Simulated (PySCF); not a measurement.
**AsBH₆N₂: NMR shifts at several levels of theory**

How much do the NMR shifts of AsBH₆N₂ (`NB(N)[AsH2]`) depend on the level of theory, and what does each level cost?

Programs: PySCF 2.14.0, with density-fitted response routines of our own. Each step states its level of theory. These are calculated values for one molecule in the gas phase, unless marked as measured. Atoms are numbered from 0 throughout.

## Step 1: Starting geometry

10 atoms, charge 0, multiplicity 1; geometry from: GFN2-xTB. The atoms were then displaced at random by about 0.01 Å, so the start is not that level's minimum.

Bonds of the start (Å): N0–B1 1.37, B1–N2 1.41, B1–As3 2.08, N0–H4 1.04, N0–H5 1.01, N2–H6 0.98, N2–H7 1.01, As3–H8 1.53, As3–H9 1.49.

## Step 2: Geometry optimisation at PBE0-D3(BJ)/def2-SVP

What the job is given:

```
{"job": {"xc": "PBE0", "basis": "def2-SVP", "d3": "d3bj", "grid": 1, "shake": 0.01, "kind": "geom"}, "charge": 0, "multiplicity": 1}
N     -0.568720     1.118090     0.106320
B     -0.131980    -0.168870    -0.094950
N     -1.069270    -1.172440    -0.429500
As     1.889940    -0.632410     0.092240
H     -1.558170     1.408500     0.016790
H      0.015200     1.914080     0.331500
H     -2.028110    -1.013830    -0.523570
H     -0.771940    -2.122440    -0.581300
H      1.949760    -0.040980     1.501350
H      2.323720     0.689380    -0.439940
```

Started as:

```
$ OMP_NUM_THREADS=1 python probes_run.py task.json out
```

One launch serves the whole session: the jobs run in the order shown.

Standard output:

```text
step   0  E = -2373.11404599  max force = 0.044821
step   1  E = -2373.11695881  max force = 0.012513
step   2  E = -2373.11765254  max force = 0.008060
step   3  E = -2373.11839062  max force = 0.003267
step   4  E = -2373.11856325  max force = 0.001626
step   5  E = -2373.11862040  max force = 0.001206
step   6  E = -2373.11865678  max force = 0.000807
step   7  E = -2373.11869443  max force = 0.000453
step   8  E = -2373.11870294  max force = 0.000175
optimisation converged
```

Wall time 28 s (1 thread of Arm Neoverse V2, shared host); peak memory 0.43 GiB.

The steps of the relaxation:

| step | energy from step 0 (eV) | largest force component (eV/Å) |
| --- | --- | --- |
| 0 | 0.0000 | 2.3048 |
| 1 | -0.0793 | 0.6434 |
| 2 | -0.0981 | 0.4145 |
| 3 | -0.1182 | 0.1680 |
| 4 | -0.1229 | 0.0836 |
| 5 | -0.1245 | 0.0620 |
| 6 | -0.1255 | 0.0415 |
| 7 | -0.1265 | 0.0233 |
| 8 | -0.1267 | 0.0090 |

Close pairs (by a distance rule), those that changed most:

| bond | before (Å) | after (Å) | change (Å) |
| --- | --- | --- | --- |
| As3–H9 | 1.489 | 1.526 | +0.037 |
| N2–H6 | 0.976 | 1.012 | +0.036 |
| N0–B1 | 1.374 | 1.409 | +0.035 |
| N0–H4 | 1.035 | 1.012 | -0.023 |
| B1–As3 | 2.083 | 2.075 | -0.007 |
| N0–H5 | 1.013 | 1.008 | -0.004 |
| As3–H8 | 1.529 | 1.526 | -0.003 |
| B1–N2 | 1.413 | 1.410 | -0.003 |

The end geometry stands in the next job.

| at the end point | value |
| --- | --- |
| point group (found at 0.08 Å tolerance) | C1 |
| rotational constants (GHz, main isotopes) | 8.400, 2.576, 2.009 |
| dipole moment (D) | 2.93 |

## Step 3: NMR shieldings: PBE0/pcSseg-2

What the job is given:

```
{"job": {"kind": "nmr", "xc": "PBE0", "basis": "pcSseg-2", "pop": false}, "charge": 0, "multiplicity": 1}
N     -0.580231     1.188910     0.230564
B     -0.177083    -0.124366    -0.083388
N     -1.091035    -1.178593    -0.289215
As     1.830769    -0.612635    -0.276539
H     -1.547122     1.475923     0.316845
H      0.081248     1.931642     0.397203
H     -2.094829    -1.081260    -0.204159
H     -0.795448    -2.106389    -0.553921
H      2.159601    -0.292672     1.179208
H      2.264171     0.776621    -0.735974
```

Method: GIAO PBE0/pcSseg-2 NMR shielding, non-relativistic, gas phase.

Standard output:

```text
coarse grid: 37584 points
cycle   1  E = -2373.5182175335  dE = -5.969e-01  |g| = 9.729e-01  |ddm| = 2.160e+00
cycle   2  E = -2373.4853696922  dE =  3.285e-02  |g| = 9.254e-01  |ddm| = 7.040e-01
cycle   3  E = -2373.5850727366  dE = -9.970e-02  |g| = 1.555e-01  |ddm| = 4.474e-01
cycle   4  E = -2373.5898567237  dE = -4.784e-03  |g| = 3.724e-02  |ddm| = 1.093e-01
cycle   5  E = -2373.5901271197  dE = -2.704e-04  |g| = 5.388e-03  |ddm| = 2.181e-02
cycle   6  E = -2373.5901314369  dE = -4.317e-06  |g| = 1.421e-03  |ddm| = 4.478e-03
final grid: 78504 points
cycle   7  E = -2373.5900812539  dE =  3.374e-08  |g| = 1.856e-03  |ddm| = 3.078e-03
cycle   8  E = -2373.5900809411  dE =  3.128e-07  |g| = 2.520e-03  |ddm| = 2.649e-03
cycle   9  E = -2373.5900819001  dE = -9.590e-07  |g| = 1.513e-04  |ddm| = 1.298e-03
cycle  10  E = -2373.5900819061  dE = -5.924e-09  |g| = 4.865e-05  |ddm| = 1.348e-04
cycle  11  E = -2373.5900819066  dE = -4.943e-10  |g| = 2.968e-06  |ddm| = 2.477e-05
converged SCF energy = -2373.5900819066

GIAO shielding tensors (ppm)
atom      isotropic    diamagn.    paramagn.     s11        s22        s33       span
  0 N      184.743     318.450    -133.707    125.429    191.920    236.880    111.451
  1 B       67.566     191.300    -123.734     44.605     54.221    103.873     59.268
  2 N      183.587     317.300    -133.714    117.985    198.341    234.434    116.448
  3 As    1890.952    2877.926    -986.974   1787.356   1924.153   1961.347    173.991
  4 H       28.602      31.474      -2.872     22.773     24.909     38.124     15.351
  5 H       28.582      32.129      -3.547     21.773     28.236     35.737     13.964
  6 H       28.730      31.056      -2.327     23.035     25.119     38.034     14.999
  7 H       28.405      30.896      -2.492     21.852     27.685     35.676     13.824
  8 H       29.133      29.759      -0.626     23.054     24.110     40.234     17.180
  9 H       29.483      30.135      -0.652     23.014     24.807     40.628     17.614
```

It took 21 s on 1 thread of Arm Neoverse V2, shared host; peak memory 1.1 GiB.

Shifts follow as δ = σ(reference) − σ, with reference shieldings (ppm) from runs at the same level and on the same kind of geometry: 1H TMS 31.25, 15N NH3 261.7, 11B BF3·OEt2 99.1, 75As AsH3 1915. The references are single molecules in the gas phase, so shifts against H2O, NH3, PH3, H3PO4 or CFCl3 are not on the usual liquid scales and can be off by tens of ppm. Shifts against hydride references such as AlH4− lie on their own scale. Atoms listed in one row are averaged.

| atoms | environment | σ (ppm) | δ (ppm) |
| --- | --- | --- | --- |
| H4, H5, H6, H7 | hydrogen on a nitrogen bonded to B | 28.58 | 2.67 |
| H8, H9 | hydrogen on an arsenic bonded to B | 29.31 | 1.94 |
| N0, N2 | nitrogen bonded to B, 2 H | 184.2 | 77.5 |
| B1 | boron bonded to As, 2 N | 67.6 | 31.5 |
| As3 | arsenic bonded to B, 2 H | 1891 | 24 |

## Step 4: Nuclear shieldings: mPW1PW91/pcSseg-2

The job, as its differences from that of step 3:

```diff
@@ -1,2 +1,2 @@
-{"job": {"kind": "nmr", "xc": "PBE0", "basis": "pcSseg-2", "pop": false}, "charge": 0, "multiplicity": 1}
+{"job": {"kind": "nmr", "xc": "mPW1PW91", "basis": "pcSseg-2", "pop": false}, "charge": 0, "multiplicity": 1}
 N     -0.580231     1.188910     0.230564
```

Level: GIAO mPW1PW91/pcSseg-2 NMR shielding, non-relativistic, gas phase.

Standard output:

```text
coarse grid: 37584 points
cycle   1  E = -2374.1002323544  dE = -5.924e-01  |g| = 9.669e-01  |ddm| = 2.156e+00
cycle   2  E = -2374.0664667778  dE =  3.377e-02  |g| = 9.239e-01  |ddm| = 7.078e-01
cycle   3  E = -2374.1686485315  dE = -1.022e-01  |g| = 1.546e-01  |ddm| = 4.493e-01
cycle   4  E = -2374.1734054771  dE = -4.757e-03  |g| = 3.594e-02  |ddm| = 1.080e-01
cycle   5  E = -2374.1736570897  dE = -2.516e-04  |g| = 5.214e-03  |ddm| = 2.153e-02
cycle   6  E = -2374.1736610790  dE = -3.989e-06  |g| = 1.471e-03  |ddm| = 4.359e-03
final grid: 78504 points
cycle   7  E = -2374.1736007466  dE =  4.852e-08  |g| = 1.942e-03  |ddm| = 3.166e-03
cycle   8  E = -2374.1736003982  dE =  3.484e-07  |g| = 2.635e-03  |ddm| = 2.715e-03
cycle   9  E = -2374.1736014380  dE = -1.040e-06  |g| = 1.557e-04  |ddm| = 1.339e-03
cycle  10  E = -2374.1736014442  dE = -6.160e-09  |g| = 5.052e-05  |ddm| = 1.351e-04
cycle  11  E = -2374.1736014447  dE = -5.275e-10  |g| = 2.896e-06  |ddm| = 2.604e-05
converged SCF energy = -2374.1736014447

GIAO shielding tensors (ppm)
atom      isotropic    diamagn.    paramagn.     s11        s22        s33       span
  0 N      184.231     318.262    -134.031    125.126    191.600    235.968    110.842
  1 B       67.385     191.552    -124.167     44.577     53.961    103.618     59.041
  2 N      183.138     317.068    -133.930    117.850    197.942    233.622    115.772
  3 As    1878.981    2878.154    -999.173   1775.004   1912.528   1949.410    174.406
  4 H       28.667      31.512      -2.845     22.834     25.017     38.151     15.317
  5 H       28.640      32.146      -3.507     21.839     28.315     35.765     13.926
  6 H       28.792      31.082      -2.290     23.088     25.222     38.067     14.978
  7 H       28.466      30.910      -2.445     21.921     27.769     35.707     13.786
  8 H       29.194      29.774      -0.580     23.140     24.186     40.256     17.116
  9 H       29.540      30.150      -0.610     23.095     24.876     40.650     17.554
```

It took 20 s on 1 thread of Arm Neoverse V2, shared host; peak memory 1.1 GiB.

Key values: δ N0 76.8, B1 31.7, As3 23, H4 2.65, H8 1.93 ppm (means over like atoms).

## Step 5: Shielding tensors: WP04/pcSseg-2

The job, as its differences from that of step 4:

```diff
@@ -1,2 +1,2 @@
-{"job": {"kind": "nmr", "xc": "mPW1PW91", "basis": "pcSseg-2", "pop": false}, "charge": 0, "multiplicity": 1}
+{"job": {"kind": "nmr", "xc": "WP04", "basis": "pcSseg-2", "pop": false}, "charge": 0, "multiplicity": 1}
 N     -0.580231     1.188910     0.230564
```

Level: GIAO WP04/pcSseg-2 NMR shielding, non-relativistic, gas phase.

Standard output:

```text
coarse grid: 37584 points
cycle   1  E = -2388.9364876657  dE = -5.465e-01  |g| = 9.036e-01  |ddm| = 2.109e+00
cycle   2  E = -2388.7580822319  dE =  1.784e-01  |g| = 1.208e+00  |ddm| = 1.122e+00
cycle   3  E = -2389.0782537356  dE = -3.202e-01  |g| = 1.233e-01  |ddm| = 7.243e-01
cycle   4  E = -2389.0815280138  dE = -3.274e-03  |g| = 4.943e-02  |ddm| = 1.195e-01
cycle   5  E = -2389.0819915501  dE = -4.635e-04  |g| = 1.328e-02  |ddm| = 3.996e-02
cycle   6  E = -2389.0820045819  dE = -1.303e-05  |g| = 1.994e-03  |ddm| = 6.007e-03
cycle   7  E = -2389.0820048517  dE = -2.698e-07  |g| = 1.790e-03  |ddm| = 1.900e-03
final grid: 78504 points
cycle   8  E = -2389.0819232032  dE =  1.339e-06  |g| = 3.201e-03  |ddm| = 4.078e-03
cycle   9  E = -2389.0819183433  dE =  4.860e-06  |g| = 5.786e-03  |ddm| = 3.987e-03
cycle  10  E = -2389.0819253175  dE = -6.974e-06  |g| = 1.046e-04  |ddm| = 2.580e-03
cycle  11  E = -2389.0819253183  dE = -8.049e-10  |g| = 1.255e-05  |ddm| = 3.423e-05
converged SCF energy = -2389.0819253183

GIAO shielding tensors (ppm)
atom      isotropic    diamagn.    paramagn.     s11        s22        s33       span
  0 N      176.670     318.665    -141.995    122.181    182.107    225.721    103.540
  1 B       59.264     191.262    -131.999     38.937     42.777     96.077     57.140
  2 N      176.342     317.435    -141.093    116.980    188.033    224.013    107.033
  3 As    1732.854    2883.650   -1150.795   1626.541   1774.942   1797.080    170.539
  4 H       29.063      31.896      -2.833     23.278     25.880     38.030     14.752
  5 H       28.974      32.456      -3.481     22.355     28.865     35.703     13.348
  6 H       29.185      31.366      -2.182     23.511     26.062     37.982     14.470
  7 H       28.873      31.074      -2.201     22.496     28.404     35.720     13.225
  8 H       29.880      30.650      -0.770     24.216     25.190     40.233     16.017
  9 H       30.194      30.996      -0.801     24.155     25.805     40.623     16.468
```

Wall time 20 s (1 thread of Arm Neoverse V2, shared host); peak memory 1.1 GiB.

In short: δ N0 68.2, B1 34.9, As3 23, H4 2.59, H8 1.57 ppm (means over like atoms).

## Step 6: NMR shieldings: B97-2/pcSseg-2

The job, as its differences from that of step 5:

```diff
@@ -1,2 +1,2 @@
-{"job": {"kind": "nmr", "xc": "WP04", "basis": "pcSseg-2", "pop": false}, "charge": 0, "multiplicity": 1}
+{"job": {"kind": "nmr", "xc": "B97-2", "basis": "pcSseg-2", "pop": false}, "charge": 0, "multiplicity": 1}
 N     -0.580231     1.188910     0.230564
```

With the program's defaults for keys left out, this is: GIAO B97-2/pcSseg-2 NMR shielding, non-relativistic, gas phase.

Standard output:

```text
coarse grid: 37584 points
cycle   1  E = -2374.4958534935  dE = -6.022e-01  |g| = 8.787e-01  |ddm| = 2.154e+00
cycle   2  E = -2374.4541399505  dE =  4.171e-02  |g| = 8.497e-01  |ddm| = 7.363e-01
cycle   3  E = -2374.5607856030  dE = -1.066e-01  |g| = 1.653e-01  |ddm| = 4.807e-01
cycle   4  E = -2374.5666436403  dE = -5.858e-03  |g| = 3.258e-02  |ddm| = 1.136e-01
cycle   5  E = -2374.5668498527  dE = -2.062e-04  |g| = 4.114e-03  |ddm| = 2.247e-02
cycle   6  E = -2374.5668524926  dE = -2.640e-06  |g| = 1.726e-03  |ddm| = 3.906e-03
final grid: 78504 points
cycle   7  E = -2374.5667839426  dE =  3.895e-07  |g| = 2.330e-03  |ddm| = 3.646e-03
cycle   8  E = -2374.5667828518  dE =  1.091e-06  |g| = 3.311e-03  |ddm| = 3.587e-03
cycle   9  E = -2374.5667852090  dE = -2.357e-06  |g| = 2.434e-04  |ddm| = 1.942e-03
cycle  10  E = -2374.5667852238  dE = -1.483e-08  |g| = 4.780e-05  |ddm| = 1.730e-04
cycle  11  E = -2374.5667852242  dE = -4.234e-10  |g| = 1.757e-06  |ddm| = 2.890e-05
converged SCF energy = -2374.5667852242

GIAO shielding tensors (ppm)
atom      isotropic    diamagn.    paramagn.     s11        s22        s33       span
  0 N      186.189     318.526    -132.337    129.869    191.601    237.098    107.229
  1 B       69.239     191.838    -122.599     47.229     56.872    103.616     56.386
  2 N      185.108     317.353    -132.245    122.772    197.835    234.717    111.944
  3 As    1866.571    2879.058   -1012.487   1762.630   1900.544   1936.540    173.910
  4 H       28.760      31.564      -2.804     22.926     25.120     38.234     15.309
  5 H       28.748      32.228      -3.480     21.950     28.415     35.879     13.929
  6 H       28.890      31.120      -2.230     23.192     25.328     38.150     14.958
  7 H       28.579      30.960      -2.381     22.035     27.877     35.826     13.791
  8 H       29.277      29.963      -0.686     23.290     24.330     40.211     16.921
  9 H       29.625      30.325      -0.701     23.251     25.011     40.612     17.361
```

Run time: 21 s. Hardware: 1 thread of Arm Neoverse V2, shared host; peak memory 1.1 GiB.

In short: δ N0 74.0, B1 30.9, As3 22, H4 2.61, H8 1.91 ppm (means over like atoms).

## Step 7: Nuclear shieldings: BHandHLYP/pcSseg-2

The job, as its differences from that of step 6:

```diff
@@ -1,2 +1,2 @@
-{"job": {"kind": "nmr", "xc": "B97-2", "basis": "pcSseg-2", "pop": false}, "charge": 0, "multiplicity": 1}
+{"job": {"kind": "nmr", "xc": "BHandHLYP", "basis": "pcSseg-2", "pop": false}, "charge": 0, "multiplicity": 1}
 N     -0.580231     1.188910     0.230564
```

Level: GIAO BHandHLYP/pcSseg-2 NMR shielding, non-relativistic, gas phase.

Standard output:

```text
coarse grid: 37584 points
cycle   1  E = -2373.8699728633  dE = -5.608e-01  |g| = 8.221e-01  |ddm| = 2.131e+00
cycle   2  E = -2373.8850547391  dE = -1.508e-02  |g| = 6.294e-01  |ddm| = 5.110e-01
cycle   3  E = -2373.9244246726  dE = -3.937e-02  |g| = 9.338e-02  |ddm| = 2.491e-01
cycle   4  E = -2373.9257928340  dE = -1.368e-03  |g| = 1.523e-02  |ddm| = 6.034e-02
cycle   5  E = -2373.9258550329  dE = -6.220e-05  |g| = 3.063e-03  |ddm| = 1.477e-02
cycle   6  E = -2373.9258576862  dE = -2.653e-06  |g| = 1.048e-03  |ddm| = 3.927e-03
final grid: 78504 points
cycle   7  E = -2373.9258181794  dE = -1.440e-07  |g| = 9.721e-04  |ddm| = 1.857e-03
cycle   8  E = -2373.9258182135  dE = -3.411e-08  |g| = 9.746e-04  |ddm| = 1.075e-03
cycle   9  E = -2373.9258183498  dE = -1.363e-07  |g| = 4.829e-05  |ddm| = 4.604e-04
cycle  10  E = -2373.9258183504  dE = -5.648e-10  |g| = 1.108e-05  |ddm| = 4.151e-05
converged SCF energy = -2373.9258183504

GIAO shielding tensors (ppm)
atom      isotropic    diamagn.    paramagn.     s11        s22        s33       span
  0 N      188.622     317.685    -129.063    130.743    194.269    240.855    110.111
  1 B       68.916     189.875    -120.958     46.804     54.793    105.153     58.349
  2 N      187.073     316.689    -129.616    122.872    199.916    238.431    115.558
  3 As    1884.841    2877.211    -992.370   1780.950   1920.453   1953.119    172.168
  4 H       28.864      31.697      -2.833     22.819     25.273     38.501     15.683
  5 H       28.812      32.297      -3.485     21.840     28.402     36.194     14.354
  6 H       28.967      31.312      -2.345     23.023     25.453     38.424     15.401
  7 H       28.638      31.138      -2.499     21.904     27.870     36.140     14.236
  8 H       29.411      29.996      -0.585     23.409     24.410     40.415     17.006
  9 H       29.747      30.387      -0.640     23.306     25.098     40.837     17.530
```

Wall time 20 s (1 thread of Arm Neoverse V2, shared host); peak memory 1.1 GiB.

This run: δ N0 71.9, B1 34.6, As3 23, H4 2.63, H8 1.87 ppm (means over like atoms).

## Step 8: NMR shieldings: CAM-B3LYP/pcSseg-2

The job, as its differences from that of step 7:

```diff
@@ -1,2 +1,2 @@
-{"job": {"kind": "nmr", "xc": "BHandHLYP", "basis": "pcSseg-2", "pop": false}, "charge": 0, "multiplicity": 1}
+{"job": {"kind": "nmr", "xc": "CAM-B3LYP", "basis": "pcSseg-2", "pop": false}, "charge": 0, "multiplicity": 1}
 N     -0.580231     1.188910     0.230564
```

With the program's defaults for keys left out, this is: GIAO CAM-B3LYP/pcSseg-2 NMR shielding, non-relativistic, gas phase.

Standard output:

```text
coarse grid: 37584 points
cycle   1  E = -2374.0209103834  dE = -5.606e-01  |g| = 9.836e-01  |ddm| = 2.137e+00
cycle   2  E = -2374.0235856961  dE = -2.675e-03  |g| = 8.546e-01  |ddm| = 5.609e-01
cycle   3  E = -2374.0893568402  dE = -6.577e-02  |g| = 1.143e-01  |ddm| = 2.972e-01
cycle   4  E = -2374.0911436129  dE = -1.787e-03  |g| = 1.684e-02  |ddm| = 6.652e-02
cycle   5  E = -2374.0912168999  dE = -7.329e-05  |g| = 3.392e-03  |ddm| = 1.704e-02
cycle   6  E = -2374.0912211435  dE = -4.244e-06  |g| = 1.330e-03  |ddm| = 5.283e-03
final grid: 78504 points
cycle   7  E = -2374.0911824249  dE = -2.588e-07  |g| = 1.142e-03  |ddm| = 2.396e-03
cycle   8  E = -2374.0911824930  dE = -6.811e-08  |g| = 1.132e-03  |ddm| = 1.640e-03
cycle   9  E = -2374.0911827728  dE = -2.798e-07  |g| = 1.021e-04  |ddm| = 7.307e-04
cycle  10  E = -2374.0911827743  dE = -1.472e-09  |g| = 2.213e-05  |ddm| = 6.097e-05
cycle  11  E = -2374.0911827745  dE = -2.692e-10  |g| = 1.004e-05  |ddm| = 5.871e-05
converged SCF energy = -2374.0911827745

GIAO shielding tensors (ppm)
atom      isotropic    diamagn.    paramagn.     s11        s22        s33       span
  0 N      185.961     316.526    -130.565    127.451    191.195    239.237    111.786
  1 B       64.230     189.538    -125.308     40.162     49.504    103.024     62.862
  2 N      184.892     315.472    -130.580    120.222    197.542    236.911    116.689
  3 As    1851.425    2877.282   -1025.857   1743.162   1889.710   1921.405    178.243
  4 H       28.749      31.765      -3.016     22.935     25.125     38.187     15.252
  5 H       28.717      32.301      -3.584     21.933     28.338     35.880     13.948
  6 H       28.848      31.376      -2.528     23.143     25.293     38.109     14.967
  7 H       28.543      31.173      -2.631     21.995     27.780     35.853     13.858
  8 H       29.269      29.689      -0.420     23.280     24.312     40.216     16.936
  9 H       29.611      30.096      -0.484     23.203     24.997     40.634     17.431
```

It took 29 s on 1 thread of Arm Neoverse V2, shared host; peak memory 1.1 GiB.

Key values: δ N0 76.4, B1 33.6, As3 32, H4 2.62, H8 1.90 ppm (means over like atoms).

## Step 9: Nuclear shieldings: wB97X-D/pcSseg-2

The job, as its differences from that of step 8:

```diff
@@ -1,2 +1,2 @@
-{"job": {"kind": "nmr", "xc": "CAM-B3LYP", "basis": "pcSseg-2", "pop": false}, "charge": 0, "multiplicity": 1}
+{"job": {"kind": "nmr", "xc": "wB97X-D", "basis": "pcSseg-2", "pop": false}, "charge": 0, "multiplicity": 1}
 N     -0.580231     1.188910     0.230564
```

With the program's defaults for keys left out, this is: GIAO wB97X-D/pcSseg-2 NMR shielding, non-relativistic, gas phase.

Standard output:

```text
coarse grid: 37584 points
cycle   1  E = -2373.9863189176  dE = -5.716e-01  |g| = 9.406e-01  |ddm| = 2.133e+00
cycle   2  E = -2374.0030912594  dE = -1.677e-02  |g| = 7.626e-01  |ddm| = 4.879e-01
cycle   3  E = -2374.0522116911  dE = -4.912e-02  |g| = 1.035e-01  |ddm| = 2.421e-01
cycle   4  E = -2374.0534412993  dE = -1.230e-03  |g| = 1.697e-02  |ddm| = 5.484e-02
cycle   5  E = -2374.0534995672  dE = -5.827e-05  |g| = 7.992e-03  |ddm| = 1.746e-02
cycle   6  E = -2374.0535138907  dE = -1.432e-05  |g| = 1.883e-03  |ddm| = 7.049e-03
cycle   7  E = -2374.0535152750  dE = -1.384e-06  |g| = 4.090e-04  |ddm| = 3.037e-03
final grid: 78504 points
cycle   8  E = -2374.0535407766  dE = -1.394e-06  |g| = 5.428e-04  |ddm| = 2.861e-03
cycle   9  E = -2374.0535408073  dE = -3.072e-08  |g| = 4.903e-04  |ddm| = 5.878e-04
cycle  10  E = -2374.0535408236  dE = -1.632e-08  |g| = 6.295e-05  |ddm| = 1.514e-04
cycle  11  E = -2374.0535408251  dE = -1.447e-09  |g| = 1.928e-05  |ddm| = 1.212e-04
cycle  12  E = -2374.0535408253  dE = -2.124e-10  |g| = 7.218e-06  |ddm| = 4.222e-05
converged SCF energy = -2374.0535408253

GIAO shielding tensors (ppm)
atom      isotropic    diamagn.    paramagn.     s11        s22        s33       span
  0 N      186.443     318.062    -131.619    128.205    193.625    237.500    109.295
  1 B       68.317     191.336    -123.019     44.975     55.049    104.926     59.950
  2 N      185.339     316.934    -131.595    121.051    199.621    235.346    114.294
  3 As    1869.256    2877.774   -1008.518   1763.832   1903.452   1940.483    176.651
  4 H       28.790      31.640      -2.850     22.923     25.174     38.273     15.350
  5 H       28.723      32.252      -3.530     21.950     28.354     35.864     13.915
  6 H       28.871      31.216      -2.345     23.098     25.318     38.196     15.098
  7 H       28.555      31.067      -2.512     22.006     27.816     35.843     13.837
  8 H       29.299      29.878      -0.579     23.277     24.317     40.302     17.026
  9 H       29.643      30.294      -0.651     23.204     24.999     40.727     17.523
```

Run time: 28 s. Hardware: 1 thread of Arm Neoverse V2, shared host; peak memory 1.1 GiB.

In short: δ N0 74.2, B1 31.6, As3 20, H4 2.62, H8 1.89 ppm (means over like atoms).

(Part 1 of 2 ends here.)
